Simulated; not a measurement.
# Li2S (Li2S (111), 9 layers): a single-point run

Aim: a sound single-point run of Li2S (Li2S (111), 9 layers). The structure is shown as the input types it.

Program: an electronic-structure code. Level of theory: DFT, LDA, norm-conserving pseudopotentials, the program's default files, scalar-relativistic. These are calculated values, not measurements.

## 1. The starting structure

It takes space group P-3m1 (No. 164, trigonal). The conventional cell has a = 3.936 Å, b = 3.936 Å, c = 24.035 Å, α = 90.00°, β = 90.00°, γ = 120.00°. Li (site symmetry 3m) is surrounded by 3 S at 2.37 Å and 3 Li at 2.72 Å. S (site symmetry 3m) is surrounded by 7 Li at 2.37 to 2.43 Å. Li (site symmetry 3m) has 4 S at 2.40 to 2.42 Å and 3 Li at 2.72 Å as nearest neighbours. Li (site symmetry 3m) has 4 S at 2.41 to 2.43 Å and 3 Li at 2.77 Å as nearest neighbours. Around S (site symmetry -3m) lie 8 Li at 2.40 to 2.41 Å.

As a file:

```cif
data_structure
_symmetry_space_group_name_H-M 'P-3m1'
_symmetry_Int_Tables_number 164
_cell_length_a 3.9364
_cell_length_b 3.9364
_cell_length_c 24.0351
_cell_angle_alpha 90.000
_cell_angle_beta 90.000
_cell_angle_gamma 120.000
_cell_volume 322.53
loop_
_atom_site_label
_atom_site_type_symbol
_atom_site_symmetry_multiplicity
_atom_site_Wyckoff_symbol
_atom_site_fract_x
_atom_site_fract_y
_atom_site_fract_z
_atom_site_occupancy
Li1 Li 2 d 0.33333 0.66667 0.83803 1
S1 S 2 d 0.66667 0.33333 0.86527 1
Li2 Li 2 c 0.00000 0.00000 0.90012 1
Li3 Li 2 d 0.66667 0.33333 0.96622 1
S2 S 1 a 0.00000 0.00000 0.00000 1
```

## 2. Running it

The input, input.yaml:

```yaml
crystal:
  lattice:
    - [3.9363716791, 0.0, 0.0]
    - [-1.9681858395, 3.4089978728, 0.0]
    - [0.0, 0.0, 24.0351]
  atoms:
    - { symbol: Li, position: [0.8333333333, 0.6666666667, 0.3380327377] }
    - { symbol: S, position: [0.1666666667, 0.3333333333, 0.3652669874] }
    - { symbol: Li, position: [0.5, 1.0, 0.4001192189] }
    - { symbol: Li, position: [0.1666666667, 0.3333333333, 0.4662240386] }
    - { symbol: S, position: [0.5, 1.0, 0.4999999862] }
    - { symbol: Li, position: [0.8333333333, 0.6666666667, 0.5337759972] }
    - { symbol: Li, position: [0.5, 1.0, 0.5998808136] }
    - { symbol: S, position: [0.8333333333, 0.6666666667, 0.6347329514] }
    - { symbol: Li, position: [0.1666666667, 0.3333333333, 0.6619672679] }
kpoints:
  mp_grid: { grid: [8, 8, 1] }
scf:
  occupations: { method: fermi_dirac, width: 0.3 }
  n_extra_bands: 0
  max_iter: 50
hamiltonian:
  xc: lda
  pseudopotentials: { kind: nc }
output:
  forces: true
  stress: true
  eigenvalues: true
efield:
  axis: 3
  amplitude: 0
  dipole_correction: true
```

Command:

```bash
$ dft run input.yaml --threads 3 --pin off --max-ram 8192MiB --backend cpu --events-out ev --progress --plain --runs-dir out
```

**Question.** How will this run end, and is anything wrong with its input?

Nothing was computed: the input was turned down at the start. The line that matters: «inconsistent input (scf.n_extra_bands, scf.occupations.method): n_bands = 18 leaves no empty band above the 18 bands per channel that the deck's 36 electrons occupy ...»

Look at the input: scf.occupations.width is 0.3; scf.n_extra_bands is 0. Too few bands are solved: occupations with a smearing or a moment need empty bands above the filled ones.

Fix: delete scf.n_extra_bands (the default then holds) and set scf.occupations.width to 0.02.

Run time: the run behind this (9 atoms in its input) lasted 0.03 s of wall time on 3 threads of Intel Xeon Platinum 8488C (Sapphire Rapids), with a peak memory of 0.08 GiB. The host was shared, and the program was a development build.
